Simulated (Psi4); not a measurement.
# MnF2 (SMILES [F][Mn][F]) at UVSXC/DZVP (density fitting), part 2 of 2

Psi4 1.11.

## (3) The charge distribution at UVSXC/DZVP (density fitting, ddPCM chlorobenzene)

f2mn.dat reads:

```
memory 1600 mb

molecule mol {
  0 6
  Mn    -0.010940    -0.006290    -0.000170
  F     -0.010150    -0.016210     1.705750
  F      0.021090     0.022500    -1.705580
  symmetry c1
  no_reorient
  no_com
}

set {
  basis         DZVP
  reference     uks
  scf_type      df
  ddx           true
  ddx_model     pcm
  ddx_solvent   chlorobenzene
  ddx_radii_set uff
}

e, wfn = energy('vsxc', return_wfn=True)
oeprop(wfn, 'ESP_AT_NUCLEI', 'WIBERG_LOWDIN_INDICES', 'LOWDIN_CHARGES', 'DIPOLE', title='VSXC')
print_variables()
```

Run with:

```bash
$ psi4 -i f2mn.dat -o f2mn.out -n 1
```

f2mn.out:

```text
Psi4 1.11 release

  PCM or DDX continuum solvation does not make use of molecular symmetry: further calculations in C1 point group.

   => Loading Basis Set <=

    Name: DZVP
    Role: ORBITAL
    Keyword: BASIS

         ---------------------------------------------------------
                                   SCF
                              UKS Reference
                        1 Threads,   1525 MiB Core
         ---------------------------------------------------------

  ==> Geometry <==

    Molecular point group: c1
    Full point group: C1

    Geometry (in Angstrom), charge = 0, multiplicity = 6:

       Center              X                  Y                   Z               Mass
    ------------   -----------------  -----------------  -----------------  -----------------
         MN          -0.010940000000    -0.006290000000    -0.000170000000    54.938043910000
         F           -0.010150000000    -0.016210000000     1.705750000000    18.998403162730
         F            0.021090000000     0.022500000000    -1.705580000000    18.998403162730

  Running in c1 symmetry.

  Rotational constants: A =   1642.50825  B =      0.15246  C =      0.15245 [cm^-1]
  Rotational constants: A = 49241158.52113  B =   4570.77975  C =   4570.35551 [MHz]
  Nuclear repulsion =  152.151313690267244

  Charge       = 0
  Multiplicity = 6
  Electrons    = 43
  Nalpha       = 24
  Nbeta        = 19

  ==> Algorithm <==

  SCF Algorithm Type is DF.
  DIIS enabled.
  MOM disabled.
  Fractional occupation disabled.
  Guess Type is SAD.
  Energy threshold   = 1.00e-06
  Density threshold  = 1.00e-06
  Integral threshold = 1.00e-12

  ==> Primary Basis <==

  Basis Set: DZVP
    Blend: DZVP
    Number of shells: 22
    Number of basis functions: 52
    Number of Cartesian functions: 56
    Spherical Harmonics?: true
    Max angular momentum: 2

  ==> DFT Potential <==

   => LibXC <=

    Version 7.1.2

   => Composite Functional: VSXC <=

    VSXC Meta-GGA XC Functional

    Deriv               =              1
    GGA                 =           TRUE
    Meta                =           TRUE

    Exchange Hybrid     =          FALSE
    MP2 Hybrid          =          FALSE

   => Exchange Functionals <=

    1.0000   XC_MGGA_X_GVT4

   => Correlation Functionals <=

    1.0000   XC_MGGA_C_VSXC

   => LibXC Density Thresholds  <==

    XC_MGGA_C_VSXC:  1.00E-15
    XC_MGGA_X_GVT4:  1.00E-15

   => Molecular Quadrature <=

    Radial Scheme          =       TREUTLER
    Pruning Scheme         =           NONE
    Nuclear Scheme         =       TREUTLER

    Blocking Scheme        =         OCTREE
    BS radius alpha        =              1
    Pruning alpha          =              1
    Radial Points          =             75
    Spherical Points       =            302
    Total Points           =          65574
    Total Blocks           =            557
    Max Points             =            256
    Max Functions          =             51
    Weights Tolerance      =       1.00E-15

   => Loading Basis Set <=

    Name: (DZVP AUX)
    Role: JKFIT
    Keyword: DF_BASIS_SCF

  +----------------------------------------------------------------+
  |                                                                |
  |                        888      888 Y8b    d8Y                 |
  |                        888      888  Y8b  d8Y                  |
  |                        888      888   Y8888Y                   |
  |                    .d88888  .d88888    Y88Y                    |
  |                   d88  888 d88  888    d88b                    |
  |                   888  888 888  888   d8888b                   |
  |                   Y88b 888 Y88b 888  d8Y  Y8b                  |
  |                     Y88888   Y88888 d8Y    Y8b                 |
  |                                                                |
  |                              |
  |                         Version: 0.7.0                         |
  |                                                                |
  +----------------------------------------------------------------+
    enable_fmm              = True
    eta                     = 0.1
    fmm_local_lmax          = 6
    fmm_multipole_lmax      = 9
    incore                  = False
    jacobi_n_diis           = 20
    lmax                    = 9
    logfile                 =
    maxiter                 = 100
    n_lebedev               = 302
    n_proc                  = 1
    shift                   = 0.0
    solvent_kappa           = 0.0
    solvent_epsilon         = 5.6968
    solvent_epsilon_optical = 2.32
    tol                     = 1e-08

    DDX numerical integration setup:

    dft_block_scheme     = ATOMIC
    dft_nuclear_scheme   = BECKE
    dft_pruning_scheme   = ROBUST
    dft_radial_points    = 35
    dft_radial_scheme    = BECKE
    dft_spherical_points = 110

    Cavity sphere setup (in Angstrom):

    Charge       X            Y            Z          Radius
    ------   ----------   ----------   ----------   ----------
     25.00    -0.010940    -0.006290    -0.000170     1.628550
      9.00    -0.010150    -0.016210     1.705750     1.850200
      9.00     0.021090     0.022500    -1.705580     1.850200

    Cavity sphere setup (in Bohr):

    Charge       X            Y            Z          Radius
    ------   ----------   ----------   ----------   ----------
     25.00    -0.020674    -0.011886    -0.000321     3.077513
      9.00    -0.019181    -0.030632     3.223400     3.496371
      9.00     0.039854     0.042519    -3.223079     3.496371

  ==> Integral Setup <==

  DFHelper Memory: AOs need 0.010 GiB; user supplied 0.925 GiB.
  SCF_SUBTYPE=INCORE selected. In-core MEM_DF algorithm will be used.
  Using in-core AOs.

  ==> MemDFJK: Density-Fitted J/K Matrices <==

    J tasked:                   Yes
    K tasked:                    No
    wK tasked:                   No
    Memory [MiB]:               947
    Algorithm:                 Core
    Schwarz Cutoff:           1E-12
    Mask sparsity (%):       2.1450
    Fitting Condition:        1E-10

   => Auxiliary Basis Set <=

  Basis Set: (DZVP AUX)
    Blend: DGAUSS-DZVP-MIX
    Number of shells: 108
    Number of basis functions: 418
    Number of Cartesian functions: 563
    Spherical Harmonics?: true
    Max angular momentum: 6

  Cached 100.0% of DFT collocation blocks in 0.192 [GiB].

  Minimum eigenvalue in the overlap matrix is 6.5071995871E-02.
  Reciprocal condition number of the overlap matrix is 2.2259806694E-02.
    Using symmetric orthogonalization.

  ==> Pre-Iterations <==

  SCF Guess: Superposition of Atomic Densities via on-the-fly atomic UHF (no occupation information).

   -------------------------
    Irrep   Nso     Nmo
   -------------------------
     A         52      52
   -------------------------
    Total      52      52
   -------------------------

  ==> Iterations <==

                           Total Energy        Delta E     RMS |[F,P]|

   @DF-UKS iter SAD: -1350.13996477111755   -1.35014e+03   0.00000e+00
   @DF-UKS iter   1: -1344.64129695746033    5.49867e+00   4.87579e-02 DIIS/ADIIS
   @DF-UKS iter   2: -1309.98838331272054    3.46529e+01   1.77776e-01 ADIIS
   @DF-UKS iter   3: -1343.55511728173337   -3.35667e+01   5.32509e-02 DIIS/ADIIS
   @DF-UKS iter   4: -1350.95580847300585   -7.40069e+00   1.20024e-02 DIIS/ADIIS
   @DF-UKS iter   5: -1350.94322951652043    1.25790e-02   9.93930e-03 DIIS/ADIIS
   @DF-UKS iter   6: -1351.09096744482258   -1.47738e-01   5.61124e-03 DIIS/ADIIS
   @DF-UKS iter   7: -1351.14124524690965   -5.02778e-02   3.89688e-04 DIIS/ADIIS
   @DF-UKS iter   8: -1351.14147130592437   -2.26059e-04   1.06454e-04 DIIS/ADIIS
   @DF-UKS iter   9: -1351.14148587253499   -1.45666e-05   3.02779e-05 DIIS
   @DF-UKS iter  10: -1351.14148718811339   -1.31558e-06   1.59826e-05 DIIS
   @DF-UKS iter  11: -1351.14148744976501   -2.61652e-07   3.52298e-06 DIIS
   @DF-UKS iter  12: -1351.14148746472620   -1.49612e-08   2.30168e-07 DIIS
  Energy and wave function converged.

  ==> Post-Iterations <==

   Electrons on quadrature grid:
      Nalpha   =   24.0000233778 ; deviation = 2.338e-05
      Nbeta    =   19.0000209794 ; deviation = 2.098e-05
      Ntotal   =   43.0000443572 ; deviation = 4.436e-05

   @Spin Contamination Metric:   6.097151847E-03
   @S^2 Expected:                8.750000000E+00
   @S^2 Observed:                8.756097152E+00
   @S   Expected:                2.500000000E+00
   @S   Observed:                2.500000000E+00

    Orbital Energies [Eh]
    ---------------------

    Alpha Occupied:

       1A   -234.687672     2A    -27.138544     3A    -24.310472
       4A    -24.310470     5A    -23.301083     6A    -23.301082
       7A    -23.292086     8A     -3.208867     9A     -2.099100
      10A     -2.099098    11A     -2.089679    12A     -1.052293
      13A     -1.036439    14A     -0.417058    15A     -0.380356
      16A     -0.380341    17A     -0.336346    18A     -0.334307
      19A     -0.334306    20A     -0.298785    21A     -0.298653
      22A     -0.229158    23A     -0.229131    24A     -0.217152

    Alpha Virtual:

      25A      0.007790    26A      0.085839    27A      0.085850
      28A      0.193454    29A      0.200424    30A      0.218735
      31A      0.219433    32A      0.222499    33A      0.242115
      34A      0.326960    35A      0.747809    36A      0.816083
      37A      0.816104    38A      0.939588    39A      0.978699
      40A      0.978952    41A      1.896347    42A      1.898114
      43A      2.214238    44A      2.225349    45A      2.225369
      46A      2.232296    47A      2.234305    48A      2.246213
      49A      2.246216    50A      2.247573    51A      2.249452
      52A      2.346742

    Beta Occupied:

       1A   -234.686887     2A    -27.046511     3A    -24.305642
       4A    -24.305639     5A    -23.233866     6A    -23.233865
       7A    -23.229489     8A     -2.994202     9A     -1.887318
      10A     -1.887317    11A     -1.887071    12A     -1.040604
      13A     -1.024023    14A     -0.382490    15A     -0.340358
      16A     -0.340347    17A     -0.328455    18A     -0.321234
      19A     -0.321232

    Beta Virtual:

      20A     -0.108012    21A     -0.107619    22A     -0.079232
      23A     -0.078269    24A     -0.078251    25A      0.062691
      26A      0.150352    27A      0.150446    28A      0.199010
      29A      0.224367    30A      0.224682    31A      0.242745
      32A      0.273746    33A      0.293785    34A      0.366323
      35A      0.754113    36A      0.829578    37A      0.829602
      38A      0.955258    39A      0.985731    40A      0.985981
      41A      1.900383    42A      1.909211    43A      2.217412
      44A      2.230299    45A      2.230317    46A      2.241616
      47A      2.243641    48A      2.253183    49A      2.253187
      50A      2.257223    51A      2.259114    52A      2.357639

    Final Occupation by Irrep:
              A
    DOCC [    19 ]
    SOCC [     5 ]
    NA   [    24 ]
    NB   [    19 ]

  @DF-UKS Final Energy: -1351.14148746472620

   => Energetics <=

    Nuclear Repulsion Energy =            152.1513136902672443
    One-Electron Energy =               -2168.1004363252295661
    Two-Electron Energy =                 738.3890906656567950
    DFT Exchange-Correlation Energy =     -73.5491833693186834
    Empirical Dispersion Energy =           0.0000000000000000
    VV10 Nonlocal Energy =                  0.0000000000000000
    DD Solvation Energy =                 -0.0322721261021016
    Total Energy =                      -1351.1414874647261968

  UHF NO Occupations:
  HONO-2 :   22  A 1.0000000
  HONO-1 :   23  A 1.0000000
  HONO-0 :   24  A 1.0000000
  LUNO+0 :   25  A 0.0022904
  LUNO+1 :   26  A 0.0002327
  LUNO+2 :   27  A 0.0002325
  LUNO+3 :   28  A 0.0001012

Computation Completed

Properties will be evaluated at   0.000000,   0.000000,   0.000000 [a0]

Properties computed using the SCF density matrix

 Multipole Moments:

 ------------------------------------------------------------------------------------
     Multipole            Electronic (a.u.)      Nuclear  (a.u.)        Total (a.u.)
 ------------------------------------------------------------------------------------

 L = 1.  Multiply by 2.5417464519 to convert [e a0] to [Debye]
 Dipole X            :          0.2917731           -0.3307777           -0.0390046
 Dipole Y            :          0.1678867           -0.1901820           -0.0222953
 Dipole Z            :          0.0045259           -0.0051401           -0.0006142
 Magnitude           :                                                    0.0449312

 ------------------------------------------------------------------------------------

	total time  =         10 seconds =       0.17 minutes

Properties will be evaluated at   0.000000,   0.000000,   0.000000 [a0]

Properties computed using the VSXC density matrix

 Electrostatic potentials at the nuclear coordinates:
 ---------------------------------------------
   Center     Electrostatic Potential (a.u.)
 ---------------------------------------------
    1 MN           -109.223031048053
    2  F           -26.592977908521
    3  F           -26.592984086567
 ---------------------------------------------

 Multipole Moments:

 ------------------------------------------------------------------------------------
     Multipole            Electronic (a.u.)      Nuclear  (a.u.)        Total (a.u.)
 ------------------------------------------------------------------------------------

 L = 1.  Multiply by 2.5417464519 to convert [e a0] to [Debye]
 Dipole X            :          0.2917731           -0.3307777           -0.0390046
 Dipole Y            :          0.1678867           -0.1901820           -0.0222953
 Dipole Z            :          0.0045259           -0.0051401           -0.0006142
 Magnitude           :                                                    0.0449312

 ------------------------------------------------------------------------------------
  Lowdin Charges: (a.u.)
   Center  Symbol    Alpha    Beta     Spin     Total
       1    MN    14.47770  9.74769  4.73001  0.77461
       2     F     4.76114  4.62614  0.13500 -0.38728
       3     F     4.76117  4.62617  0.13500 -0.38733

  Total alpha = 24.00000, Total beta = 19.00000, Total charge = -0.00000

  Wiberg Bond Indices using Orthogonal Lowdin Orbitals:

  Total Bond Index:
  Irrep: 1 Size: 3 x 3

                 1                   2                   3

    1     0.00000000000000     1.27907634000597     1.27897652232539
    2     1.27907634000597     0.00000000000000     0.04247817137053
    3     1.27897652232539     0.04247817137053     0.00000000000000

  Alpha Contribution:
  Irrep: 1 Size: 3 x 3

                 1                   2                   3

    1     0.00000000000000     0.55622297930366     0.55617299085751
    2     0.55622297930366     0.00000000000000     0.01390707430243
    3     0.55617299085751     0.01390707430243     0.00000000000000

  Beta Contribution:
  Irrep: 1 Size: 3 x 3

                 1                   2                   3

    1     0.00000000000000     0.72285336070231     0.72280353146788
    2     0.72285336070231     0.00000000000000     0.02857109706810
    3     0.72280353146788     0.02857109706810     0.00000000000000

  Atomic Valences:

 #  #
 Irrep: 1
      1:    2.558052862331361
      2:    1.321554511376508
      3:    1.321454693695921

  Variable Map:
  ----------------------------------------------------------------------------
  "CURRENT ENERGY"              =>   -1351.141487464726
  "CURRENT REFERENCE ENERGY"    =>   -1351.141487464726
  "DD SOLVATION ENERGY"         =>      -0.032272126102
  "DFT FUNCTIONAL TOTAL ENERGY" =>   -1351.109215338624
  "DFT TOTAL ENERGY"            =>   -1351.109215338624
  "DFT VV10 ENERGY"             =>       0.000000000000
  "DFT XC ENERGY"               =>     -73.549183369319
  "ESP AT CENTER 1"             =>    -109.223031048053
  "ESP AT CENTER 2"             =>     -26.592977908521
  "ESP AT CENTER 3"             =>     -26.592984086567
  "GRID ELECTRONS ALPHA"        =>      24.000023377790
  "GRID ELECTRONS BETA"         =>      19.000020979436
  "GRID ELECTRONS TOTAL"        =>      43.000044357225
  "NUCLEAR REPULSION ENERGY"    =>     152.151313690267
  "ONE-ELECTRON ENERGY"         =>   -2168.100436325230
  "PCM POLARIZATION ENERGY"     =>       0.000000000000
  "PE ENERGY"                   =>       0.000000000000
  "SCF ITERATION ENERGY"        =>   -1351.141487464726
  "SCF ITERATIONS"              =>      12.000000000000
  "SCF TOTAL ENERGY"            =>   -1351.141487464726
  "TWO-ELECTRON ENERGY"         =>     738.389090665657
  "XC GRID RADIAL POINTS"       =>      75.000000000000
  "XC GRID SPHERICAL POINTS"    =>     302.000000000000
  "XC GRID TOTAL POINTS"        =>   65574.000000000000

  Array Variable Map:
  ----------------------------------------------------------------------------
  "CURRENT DIPOLE"              =>      -0.039004607916 ... -0.000614186594 1 by 3
  "SCF DIPOLE"                  =>      -0.039004607916 ... -0.000614186594 1 by 3
  "SCF TOTAL ENERGIES"          =>   -1350.139964771118 ... -1351.141487464726 1 by 13
  "VSXC DIPOLE"                 =>      -0.039004607916 ... -0.000614186594 1 by 3

    Psi4 run time: 0:00:09.39
```

It took 11 s on 1 thread of Intel Xeon Platinum 8488C (Sapphire Rapids), shared host; peak memory 0.43 GiB.

Atomic charges (e):

| atom | Löwdin |
| --- | --- |
| Mn1 | +0.775 |
| F2 | -0.387 |
| F3 | -0.387 |

## (4) Results

What follows sums up all 2 parts.

At UVSXC/DZVP (density fitting):

| quantity | value |
| --- | --- |
| gas phase: total energy | -1351.11302 Eh |
| gas phase: dipole moment | 0.09 D |
| gas phase: HOMO energy (highest over α and β) | -7.06 eV |
| gas phase: LUMO energy (lowest over α and β) | -4.24 eV |
| gas phase: ⟨S²⟩ | 8.758 |
| ddPCM, chlorobenzene: total energy | -1351.14149 Eh |
| ddPCM, chlorobenzene: dipole moment | 0.11 D |
| ddPCM, chlorobenzene: HOMO energy (highest over α and β) | -5.91 eV |
| ddPCM, chlorobenzene: LUMO energy (lowest over α and β) | -2.94 eV |
| ddPCM, chlorobenzene: solvent term in the energy | -84.7 kJ/mol |
| ddPCM, chlorobenzene: ⟨S²⟩ | 8.756 |
| energy change from gas to solvent at fixed shape | -0.775 eV |

In words: The solvent model (ddPCM, chlorobenzene) lowers the energy by 0.77 eV (−74.7 kJ/mol) at the same shape. It holds the electrostatic part alone, without cavity or dispersion terms.
